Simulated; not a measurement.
# Hf5Br: a trial structure relaxed, part 2 of 3

Aim: relax a trial structure of Hf5Br and see where it ends.

DFT PBE, scalar-relativistic, plane waves, PAW. Earlier steps stand in the parts before.

### 4 Final relaxation

The end of the coarse run is made exact in the group found at a tolerance of 0.06 Å and reduced to its primitive cell.

input.yaml

```yaml
crystal:
  lattice:
    - [0.0, 5.0053673177, 5.0053673177]
    - [5.0053673177, 0.0, 5.0053673177]
    - [5.0053673177, 5.0053673177, 0.0]
  atoms:
    - { symbol: Hf, position: [0.0, 0.0, 0.0] }
    - { symbol: Hf, position: [0.8543830696, 0.4368507912, 0.8543830696] }
    - { symbol: Hf, position: [0.8543830696, 0.8543830696, 0.8543830696] }
    - { symbol: Hf, position: [0.4368507912, 0.8543830696, 0.8543830696] }
    - { symbol: Hf, position: [0.8543830696, 0.8543830696, 0.4368507912] }
    - { symbol: Br, position: [0.5, 0.5, 0.5] }
basis:
  ecutwfc: 420
kpoints:
  mp_grid: { grid: [8, 8, 8] }
hamiltonian:
  xc: pbe
scf:
  occupations: { method: gaussian, width: 0.1 }
output:
  forces: true
  stress: true
  eigenvalues: true
relax:
  adjacent_minimum: "off"
  f_tol: 0.01
  max_steps: 80
  cell: { stress_tol: 0.05 }
```

Started as:

```sh
dft run input.yaml --threads 1 --pin off --max-ram 2560MiB --backend cpu --events-out ev --progress --plain --runs-dir out
```

Standard output:

```text
Warning: RAYON_NUM_THREADS=1 ignored (pool sized by the plan → 1); use --threads N
Engine: dft, aarch64-unknown-linux-gnu
Pseudopotentials: kind: paw
Pseudopotential: Hf, paw, valence charge 26, recommended cutoff 420 eV (normal), Hf.paw
Pseudopotential: Br, paw, valence charge 7, recommended cutoff 420 eV (normal), Br.paw
Functional definition: PBE
  parameter kappa = 0.804
  parameter beta = 0.06672455060314922
  exchange = pbe_x(kappa = kappa, mu = beta*pi^2/3)
  correlation = pbe_c(beta = beta)
Crystal: 6 atoms, lattice volume = 250.806 Å³
Basis set: ecut = 420 eV, 4909 PW (Γ), exchange–correlation on 96×96×96 points (8 copies of the dense FFT grid, shifted against one another)
Bands: 83, of which v1, the nominal top of the filled ones, is band 69 counted from 1 (68 counted from 0)
Symmetry: 24 space group operations
Space group: F-43m (ITA 216), of the structure as read, at distance tolerance 6.3e-5 Å
k-points: 29 of 512 (time reversal used)
Non-local potential: Hf, projectors of the file, l = 0: 3, l = 1: 2, l = 2: 2, l = 3: 3
Non-local potential: Br, projectors of the file, l = 0: 2, l = 1: 2, l = 2: 2
PAW form: soft (Blöchl's): semilocal exchange-correlation on the pseudo side does not see the compensation charge
PAW one-centre angular grid: Hf, 590 points (default); XC on 64 Gauss nodes
PAW one-centre angular grid: Br, 110 points (default); XC on 64 Gauss nodes
Initial density: superposition of atomic densities (neutral atoms: chi_scale 0, normalization atom), corrected by the library's trained network
Initial wavefunctions: pseudopotential atomic-orbital guess
Functional: x = pbe(κ = 0.804, μ = 0.2195149727645171), c = pbe(β = 0.06672455060314922)
SCF iter   1: F=—  HF=-81377.037776 eV  |F-HF|=—  |Δ(HF+E_count)|=         —  Δρ=1.57e-2  dr2=2.77e0  ethr=1.77e-3  ⟨swp⟩=5.5  Hψ=7415  notcnv=0
preconditioner: auto → LDOS  [insulator: Δε(μ)=0.127 eV  Ē_g=11.052 eV  σ=0.100 eV  W_gap=0.58  n_scr=58 (ndim 8)  ℏωp=23.1 eV  f_vac=0.246  D(μ)=3.70/eV (n_scr^D=14)  ε∞_Penn≈5.4  β→1.0]
SCF iter   2: F=—  HF=-81377.563556 eV  |F-HF|=—  |Δ(HF+E_count)|=   5.26e-1  Δρ=2.73e-2  dr2=9.93e0  ethr=1.77e-3  ⟨swp⟩=3.0  Hψ=3591  notcnv=0  defer=185  recentre
SCF iter   3: F=—  HF=-81376.791231 eV  |F-HF|=—  |Δ(HF+E_count)|=   7.72e-1  Δρ=4.77e-3  dr2=2.57e-1  ethr=1.77e-3  ⟨swp⟩=3.1  Hψ=3022  notcnv=0  defer=185
SCF iter   4: F=—  HF=-81376.763444 eV  |F-HF|=—  |Δ(HF+E_count)|=   2.78e-2  Δρ=8.62e-4  dr2=4.12e-3  ethr=1.88e-4  ⟨swp⟩=2.0  Hψ=2986  notcnv=0  defer=189
SCF iter   5: F=—  HF=-81376.764066 eV  |F-HF|=—  |Δ(HF+E_count)|=   6.22e-4  Δρ=5.25e-4  dr2=6.38e-4  ethr=3.01e-6  ⟨swp⟩=2.1  Hψ=4162  notcnv=0  defer=189
SCF iter   6: F=—  HF=-81376.763637 eV  |F-HF|=—  |Δ(HF+E_count)|=   4.29e-4  Δρ=1.90e-4  dr2=1.83e-4  ethr=4.65e-7  ⟨swp⟩=3.0  Hψ=4289  notcnv=0  defer=189
SCF iter   7: F=—  HF=-81376.763693 eV  |F-HF|=—  |Δ(HF+E_count)|=   5.56e-5  Δρ=5.88e-5  dr2=1.16e-5  ethr=1.34e-7  ⟨swp⟩=2.0  Hψ=2590  notcnv=0  defer=189
SCF iter   8: F=—  HF=-81376.763524 eV  |F-HF|=—  |Δ(HF+E_count)|=   1.69e-4  Δρ=1.99e-5  dr2=1.21e-6  ethr=8.49e-9  ⟨swp⟩=2.1  Hψ=3818  notcnv=0  defer=189
SCF iter   9: F=-81376.763525 eV  HF=-81376.763525 eV  |F-HF|=4.91e-8  |Δ(HF+E_count)|=   9.66e-7  Δρ=4.47e-6  dr2=4.38e-8  ethr=7.30e-11  ⟨swp⟩=10.6  Hψ=13887  notcnv=0
SCF 1 converged in 9 iterations: F = -81376.763525 eV  dr2 = 4.38e-8
relax step   1: F+E_penalty+E_count = -81376.76352493 eV  Δ(F+E_penalty+E_count) = +0.000e0 eV  max|allowed force component| = 3.284e-2 eV/Å  Δτ_max = 0.0000 Å  P = -0.070 GPa  Ω = 250.806 Å³  (9 SCF iters, dr2 threshold 1.00e-7 eV, accepted)
Crystal: 6 atoms, lattice volume = 249.649 Å³
Initial density: handed on by an earlier stage of this run
Initial wavefunctions: those handed on with the density
iter 1 solved again at ethr=6.26e-5 eV; its pass at ethr=3.10e-3 eV (dr2=8.57e-2 eV) is discarded
SCF iter   1: F=—  HF=-81376.771297 eV  |F-HF|=—  |Δ(HF+E_count)|=         —  Δρ=2.73e-3  dr2=8.55e-2  ethr=6.26e-5  ⟨swp⟩=1.0  Hψ=7738  notcnv=0
preconditioner: auto → LDOS  [metal: Δε(μ)=0.008 eV  Ē_g=11.054 eV  σ=0.100 eV  W_gap=0.05  n_scr=58 (ndim 8)  ℏωp=23.1 eV  f_vac=0.240  D(μ)=7.61/eV (n_scr^D=58)  β→1.0]
SCF iter   2: F=—  HF=-81376.765427 eV  |F-HF|=—  |Δ(HF+E_count)|=   5.87e-3  Δρ=1.70e-3  dr2=3.21e-2  ethr=6.24e-5  ⟨swp⟩=2.0  Hψ=2771  notcnv=0
SCF iter   3: F=—  HF=-81376.763403 eV  |F-HF|=—  |Δ(HF+E_count)|=   2.02e-3  Δρ=4.28e-4  dr2=1.29e-3  ethr=2.34e-5  ⟨swp⟩=2.0  Hψ=2770  notcnv=0
SCF iter   4: F=—  HF=-81376.763253 eV  |F-HF|=—  |Δ(HF+E_count)|=   1.50e-4  Δρ=1.19e-4  dr2=5.61e-5  ethr=9.43e-7  ⟨swp⟩=2.1  Hψ=4108  notcnv=0
SCF iter   5: F=—  HF=-81376.763080 eV  |F-HF|=—  |Δ(HF+E_count)|=   1.73e-4  Δρ=5.51e-5  dr2=1.23e-5  ethr=4.10e-8  ⟨swp⟩=2.0  Hψ=4296  notcnv=0
SCF iter   6: F=—  HF=-81376.763075 eV  |F-HF|=—  |Δ(HF+E_count)|=   5.41e-6  Δρ=1.69e-5  dr2=5.56e-7  ethr=9.01e-9  ⟨swp⟩=2.0  Hψ=4280  notcnv=0
SCF iter   7: F=—  HF=-81376.763076 eV  |F-HF|=—  |Δ(HF+E_count)|=   7.24e-7  Δρ=4.27e-6  dr2=8.18e-8  ethr=4.92e-11  ⟨swp⟩=7.0  Hψ=11452  notcnv=0
SCF iter   8: F=-81376.763076 eV  HF=-81376.763076 eV  |F-HF|=2.01e-8  |Δ(HF+E_count)|=   2.63e-8  Δρ=1.99e-6  dr2=1.82e-8  ethr=4.92e-11  ⟨swp⟩=5.0  Hψ=8905  notcnv=0
SCF 2 converged in 8 iterations: F = -81376.763076 eV  dr2 = 1.82e-8
relax step   2: F+E_penalty+E_count = -81376.76307556 eV  Δ(F+E_penalty+E_count) = +4.494e-4 eV  max|allowed force component| = 4.406e-2 eV/Å  Δτ_max = 0.0089 Å  P = +0.153 GPa  Ω = 249.649 Å³  energy of the carried Pulay correction = +1.704e-4 eV  (8 SCF iters, dr2 threshold 6.74e-8 eV, rejected (line search))
Crystal: 6 atoms, lattice volume = 250.398 Å³
iter 1 solved again at ethr=2.04e-5 eV; its pass at ethr=3.10e-3 eV (dr2=2.79e-2 eV) is discarded
SCF iter   1: F=—  HF=-81376.767026 eV  |F-HF|=—  |Δ(HF+E_count)|=         —  Δρ=1.55e-3  dr2=2.77e-2  ethr=2.04e-5  ⟨swp⟩=1.0  Hψ=7703  notcnv=0
preconditioner: auto → LDOS  [metal: Δε(μ)=0.014 eV  Ē_g=11.058 eV  σ=0.100 eV  W_gap=0.08  n_scr=58 (ndim 8)  ℏωp=23.1 eV  f_vac=0.241  D(μ)=6.21/eV (n_scr^D=50)  β→1.0]
SCF iter   2: F=—  HF=-81376.765804 eV  |F-HF|=—  |Δ(HF+E_count)|=   1.22e-3  Δρ=1.28e-3  dr2=2.02e-2  ethr=2.02e-5  ⟨swp⟩=2.0  Hψ=2776  notcnv=0
SCF iter   3: F=—  HF=-81376.764301 eV  |F-HF|=—  |Δ(HF+E_count)|=   1.50e-3  Δρ=1.99e-4  dr2=2.14e-4  ethr=1.47e-5  ⟨swp⟩=2.0  Hψ=2732  notcnv=0
SCF iter   4: F=—  HF=-81376.764290 eV  |F-HF|=—  |Δ(HF+E_count)|=   1.11e-5  Δρ=6.06e-5  dr2=1.13e-5  ethr=1.56e-7  ⟨swp⟩=2.1  Hψ=4259  notcnv=0
SCF iter   5: F=—  HF=-81376.764106 eV  |F-HF|=—  |Δ(HF+E_count)|=   1.83e-4  Δρ=2.26e-5  dr2=2.04e-6  ethr=8.24e-9  ⟨swp⟩=2.0  Hψ=4300  notcnv=0
SCF iter   6: F=—  HF=-81376.764106 eV  |F-HF|=—  |Δ(HF+E_count)|=   7.81e-7  Δρ=9.97e-6  dr2=2.62e-7  ethr=1.49e-9  ⟨swp⟩=2.0  Hψ=4282  notcnv=0
SCF iter   7: F=—  HF=-81376.764106 eV  |F-HF|=—  |Δ(HF+E_count)|=   1.39e-7  Δρ=3.00e-6  dr2=2.52e-8  ethr=1.91e-10  ⟨swp⟩=2.0  Hψ=4288  notcnv=0
SCF iter   8: F=—  HF=-81376.764106 eV  |F-HF|=—  |Δ(HF+E_count)|=   2.27e-8  Δρ=8.63e-7  dr2=1.85e-9  ethr=1.84e-11  ⟨swp⟩=2.2  Hψ=4066  notcnv=0
SCF iter   9: F=—  HF=-81376.764106 eV  |F-HF|=—  |Δ(HF+E_count)|=   1.03e-9  Δρ=3.01e-7  dr2=2.45e-10  ethr=1.35e-12  ⟨swp⟩=2.0  Hψ=4410  notcnv=0
SCF iter  10: F=-81376.764106 eV  HF=-81376.764106 eV  |F-HF|=0.00e0  |Δ(HF+E_count)|=  1.46e-11  Δρ=1.16e-7  dr2=2.88e-11  ethr=1.00e-12  ⟨swp⟩=5.0  Hψ=10032  notcnv=0
SCF 3 converged in 10 iterations: F = -81376.764106 eV  dr2 = 2.88e-11
relax step   3: F+E_penalty+E_count = -81376.76410583 eV  Δ(F+E_penalty+E_count) = -5.809e-4 eV  max|allowed force component| = 2.084e-3 eV/Å  Δτ_max = 0.0037 Å  P = +0.013 GPa  Ω = 250.398 Å³  energy of the carried Pulay correction = +5.998e-5 eV  (10 SCF iters, accepted)
Initial wavefunctions: pseudopotential atomic-orbital guess (no wavefunctions were taken with the density)
iter 1 solved again at ethr=5.45e-8 eV; its pass at ethr=3.10e-3 eV (dr2=7.47e-5 eV) is discarded
SCF iter   1: F=—  HF=-81376.764209 eV  |F-HF|=—  |Δ(HF+E_count)|=         —  Δρ=1.99e-6  dr2=1.83e-9  ethr=5.45e-8  ⟨swp⟩=4.1  Hψ=15131  notcnv=0
eigensolver tolerance schedule: the retry pair's looser diagonalisation over-reported the residual by 40901.54 of it (diagonalisation noise at 2.56 of the residual, at the tolerance the schedule requests for it); recorded, not acted on — ethr = c·dr2/N_el stays at c = 1.0e-1
preconditioner: auto → LDOS  [metal: Δε(μ)=0.011 eV  Ē_g=11.057 eV  σ=0.100 eV  W_gap=0.06  n_scr=58 (ndim 8)  ℏωp=23.1 eV  f_vac=0.240  D(μ)=6.61/eV (n_scr^D=58)  β→1.0]
SCF iter   2: F=—  HF=-81376.764035 eV  |F-HF|=—  |Δ(HF+E_count)|=   1.74e-4  Δρ=1.83e-6  dr2=7.76e-9  ethr=1.33e-12  ⟨swp⟩=4.2  Hψ=8537  notcnv=0
SCF iter   3: F=—  HF=-81376.764035 eV  |F-HF|=—  |Δ(HF+E_count)|=   1.36e-8  Δρ=4.72e-7  dr2=4.79e-10  ethr=1.33e-12  ⟨swp⟩=3.0  Hψ=5120  notcnv=0
SCF iter   4: F=-81376.764035 eV  HF=-81376.764035 eV  |F-HF|=2.91e-11  |Δ(HF+E_count)|=  8.73e-11  Δρ=9.58e-8  dr2=4.39e-11  ethr=1.00e-12  ⟨swp⟩=4.9  Hψ=11983  notcnv=0
SCF 4 converged in 4 iterations: F = -81376.764035 eV  dr2 = 4.39e-11
relax step   4: F+E_penalty+E_count = -81376.76403510 eV  Δ(F+E_penalty+E_count) = +7.073e-5 eV  max|allowed force component| = 2.099e-3 eV/Å  Δτ_max = 0.0000 Å  P = +0.013 GPa  Ω = 250.398 Å³  stress off target by 1.28e-2 GPa  SCF on the basis re-selected at this cell (its energy is not comparable with the rows above)  (4 SCF iters)
basis re-selected at this cell: Δ(F+E_penalty+E_count) = +7.073e-5 eV, ΔP = -0.000 GPa vs the last step (what re-selecting the basis moved, of the pressure what is left beyond the Pulay correction that the steps carried, after the strain that the cell walked since its last selection, with what the two solves' SCF thresholds leave and, on support functions, any second-order correction that the steps lacked; it is no measure of the basis error at this ecutwfc). This SCF's stress stands 1.28e-2 GPa from its target on what of the cell is left free (relax.cell.stress_tol is 5.00e-2 GPa) and its largest allowed force component is 2.10e-3 eV/Å (relax.f_tol is 1.00e-2 eV/Å): within both
SCF converged after 4 iterations
Free energy (F): -81376.764035 eV
Harris-Foulkes:  -81376.764035 eV  (|F-HF|=2.91e-11)
Internal energy: -81376.730973 eV  (E = F + TS)
E sigma→0 (E₀):  -81376.747504 eV
Entropy (-TS):   -0.033062 eV (-5.510 meV/atom)
Fermi energy:    7.514507 eV
--- Per-component energies (eV) ---
  E_band       = -1435.128078
  E_kinetic    = 2263.800887
  E_local      = -44081.652521  (includes V_loc(G=0)·N_el)
  E_nonlocal   = -6150.675658
  E_hartree    = 20435.070284
  E_xc         = -1759.328799
  E_vxc        = -1426.581269  (∫ρ·V_xc dr)
  E_paw        = -36888.528556  (= ΣΔE_a)
  E_vpaw       = 7089.839955  (= ΣTr[D̂ρ^β])
  E_aug_tail   = -0.000006  (compensation charges beyond the density's cutoff)
  E_ewald      = -15195.416603
  E_smearing   = -0.033062  (= −TS)
  E_closure    = -0.000000  (closes the sum)
  Σ components = -81376.764035   (vs F -81376.764035, Δ=0.00e0)
--- Forces (eV/Å), atoms counted from 1 ---
  atom   1  Hf    -0.00000000    -0.00000000    -0.00000000
  atom   2  Hf     0.00209883    -0.00209883     0.00209883
  atom   3  Hf    -0.00209883    -0.00209883    -0.00209883
  atom   4  Hf    -0.00209883     0.00209883     0.00209883
  atom   5  Hf     0.00209883     0.00209883    -0.00209883
  atom   6  Br    -0.00000000     0.00000000    -0.00000000
  max |Σ_I F_I| component: 1.48e-16 eV/Å
--- Stress (GPa, compression-positive) ---
        0.012829       0.000000       0.000000
        0.000000       0.012829       0.000000
        0.000000      -0.000000       0.012829
  P = ⅓ Tr σ = 0.0128 GPa (0.128 kbar)
--- Band table (eV; the first three rows and the last of 29) ---
  k-point 0: bands = ["-54.9837", "-54.9229", "-54.9229", "-54.9229", "-53.3071", "-23.9547", "-23.9547", "-23.9547", "-23.8870", "-23.7691", "-23.7691", "-23.5483", "-23.5483", "-23.5483", "-23.5399", "-23.5399", "-23.5399", "-21.7732", "-21.7732", "-21.7732", "-6.7194", "-5.0292", "-5.0237", "-5.0237", "-5.0237", "-5.0182", "-5.0182", "-5.0182", "-5.0117", "-4.9149", "-4.9149", "-4.9149", "-4.9093", "-4.9093", "-4.8923", "-4.8805", "-4.8805", "-4.8805", "-4.8782", "-4.8782", "-4.8782", "-4.8648", "-4.8648", "-4.8437", "-4.8437", "-4.8437", "-4.8346", "-4.8346", "-4.8346", "-3.3723", "-3.3517", "-3.3517", "-3.3517", "-3.3377", "-3.3377", "-3.3377", "2.7278", "4.8995", "4.8995", "4.8995", "5.9719", "5.9719", "5.9719", "6.2249", "6.2249", "6.3352", "7.2480", "7.2480", "7.2480", "8.3184", "8.5005", "8.5005", "8.5005", "8.8961", "8.8961", "9.4729", "9.4729", "9.4729", "10.2239", "10.2239", "10.2239", "10.9272", "10.9272"]
  k-point 1: bands = ["-54.9826", "-54.9240", "-54.9229", "-54.9229", "-53.3070", "-24.0055", "-23.9494", "-23.9494", "-23.8541", "-23.7689", "-23.7689", "-23.5603", "-23.5603", "-23.5483", "-23.5349", "-23.5349", "-23.5131", "-21.7827", "-21.7716", "-21.7716", "-6.7190", "-5.0292", "-5.0237", "-5.0237", "-5.0236", "-5.0182", "-5.0181", "-5.0181", "-5.0117", "-4.9149", "-4.9147", "-4.9147", "-4.9091", "-4.9091", "-4.8920", "-4.8807", "-4.8807", "-4.8805", "-4.8784", "-4.8784", "-4.8782", "-4.8648", "-4.8648", "-4.8440", "-4.8439", "-4.8439", "-4.8346", "-4.8345", "-4.8345", "-3.3717", "-3.3519", "-3.3519", "-3.3517", "-3.3379", "-3.3377", "-3.3377", "2.7831", "4.8865", "4.8951", "4.8951", "5.9501", "5.9560", "5.9560", "6.3170", "6.3170", "6.3290", "7.1030", "7.2640", "7.2640", "8.1803", "8.4354", "8.4354", "8.7517", "8.8247", "8.8247", "9.3592", "9.4363", "9.4363", "10.2151", "10.2151", "10.2152", "10.7965", "10.7965"]
  k-point 2: bands = ["-54.9799", "-54.9269", "-54.9229", "-54.9229", "-53.3069", "-24.0742", "-23.9357", "-23.9357", "-23.8253", "-23.7684", "-23.7684", "-23.5817", "-23.5817", "-23.5483", "-23.5313", "-23.5313", "-23.4508", "-21.8063", "-21.7678", "-21.7678", "-6.7182", "-5.0291", "-5.0237", "-5.0237", "-5.0235", "-5.0183", "-5.0181", "-5.0181", "-5.0118", "-4.9151", "-4.9143", "-4.9143", "-4.9085", "-4.9085", "-4.8912", "-4.8812", "-4.8812", "-4.8805", "-4.8788", "-4.8788", "-4.8780", "-4.8648", "-4.8648", "-4.8450", "-4.8444", "-4.8444", "-4.8346", "-4.8341", "-4.8341", "-3.3703", "-3.3521", "-3.3521", "-3.3517", "-3.3385", "-3.3378", "-3.3378", "2.9312", "4.8565", "4.8871", "4.8871", "5.8446", "5.9313", "5.9313", "6.2642", "6.5546", "6.5546", "6.9521", "7.3093", "7.3093", "8.0203", "8.2367", "8.2367", "8.6327", "8.6327", "8.7370", "9.3886", "9.3886", "9.5780", "10.1266", "10.1266", "10.1946", "10.6280", "10.6280"]
  k-point 28: bands = ["-54.9719", "-54.9352", "-54.9229", "-54.9229", "-53.3066", "-24.1864", "-23.8712", "-23.8666", "-23.8064", "-23.7777", "-23.7641", "-23.6672", "-23.6264", "-23.5570", "-23.5537", "-23.5360", "-23.2774", "-21.8811", "-21.7536", "-21.7525", "-6.7162", "-5.0291", "-5.0237", "-5.0237", "-5.0232", "-5.0185", "-5.0181", "-5.0181", "-5.0120", "-4.9143", "-4.9141", "-4.9137", "-4.9077", "-4.9067", "-4.8875", "-4.8824", "-4.8818", "-4.8814", "-4.8813", "-4.8791", "-4.8788", "-4.8648", "-4.8638", "-4.8498", "-4.8454", "-4.8407", "-4.8377", "-4.8342", "-4.8322", "-3.3668", "-3.3527", "-3.3525", "-3.3523", "-3.3394", "-3.3383", "-3.3381", "3.6012", "4.3173", "4.7504", "5.0587", "5.2667", "5.7273", "6.2754", "6.6489", "6.8367", "7.0433", "7.1025", "7.1818", "7.6067", "7.7131", "7.8045", "8.1607", "8.1926", "8.1984", "8.3085", "9.1869", "9.1965", "9.6387", "9.8267", "9.8434", "9.8754", "10.1317", "10.3136"]
--- Relaxed structure (3 steps of the walk, 2 accepted, 1 SCFs on fresh bases) ---
  F+E_penalty+E_count = -81376.76403510 eV   max|allowed force component| = 2.099e-3 eV/Å   (the final SCF, on the basis selected at the relaxed cell)
  cell:  # Å, volume = 250.3982 Å³
    - [-3.7896829494660953e-34, 5.0026535640766046, 5.0026535640766046]
    - [5.0026535640766046, -2.0063027379526388e-34, 5.0026535640766046]
    - [5.0026535640766046, 5.0026535640766046, -3.694144723849303e-34]
  atoms:
    - { symbol: Hf, position: [-3.4606553688208144e-35, -1.4440527586610766e-20, 4.0625084764418256e-35] }
    - { symbol: Hf, position: [0.8541697554131858, 0.4374907337604429, 0.8541697554131858] }
    - { symbol: Hf, position: [0.8541697554131858, 0.8541697554131858, 0.8541697554131858] }
    - { symbol: Hf, position: [0.4374907337604429, 0.8541697554131858, 0.8541697554131858] }
    - { symbol: Hf, position: [0.8541697554131858, 0.8541697554131858, 0.4374907337604429] }
    - { symbol: Br, position: [0.5, 0.5, 0.5] }
```

It took 4.9 min on 1 thread of Arm Neoverse V1, shared host; peak memory 0.72 GiB.

The steps of the relaxation:

```csv
step,E - E(step 1) (eV/cell),largest force component (eV/Å),pressure (GPa),volume (Å³)
1,0.0000,0.0328,-0.07,250.81
2,0.0004,0.0441,0.15,249.65
3,-0.0006,0.0021,0.01,250.40
4,-0.0005,0.0021,0.01,250.40
```

Step 1 is the start. Step 4 repeats the geometry before it on a plane-wave basis chosen anew for that cell, so its energy need not be comparable with the rows above. Step 2 was tried and not accepted.

Lengths and angles in the start's conventional setting:

|  | before | after | change |
| --- | --- | --- | --- |
| a (Å) | 10.011 | 10.005 | -0.1 % |
| b (Å) | 10.011 | 10.005 | -0.1 % |
| c (Å) | 10.011 | 10.005 | -0.1 % |
| volume (Å³/atom) | 41.80 | 41.73 | -0.2 % |
| shortest distance (Å) | 2.525 | 2.527 | +0.1 % |
| space group (0.01 Å) | F-43m | F-43m | same |

The run keeps the 24 symmetry operations of the start, so it could not have lowered the symmetry.

[end of part 2 of 3]
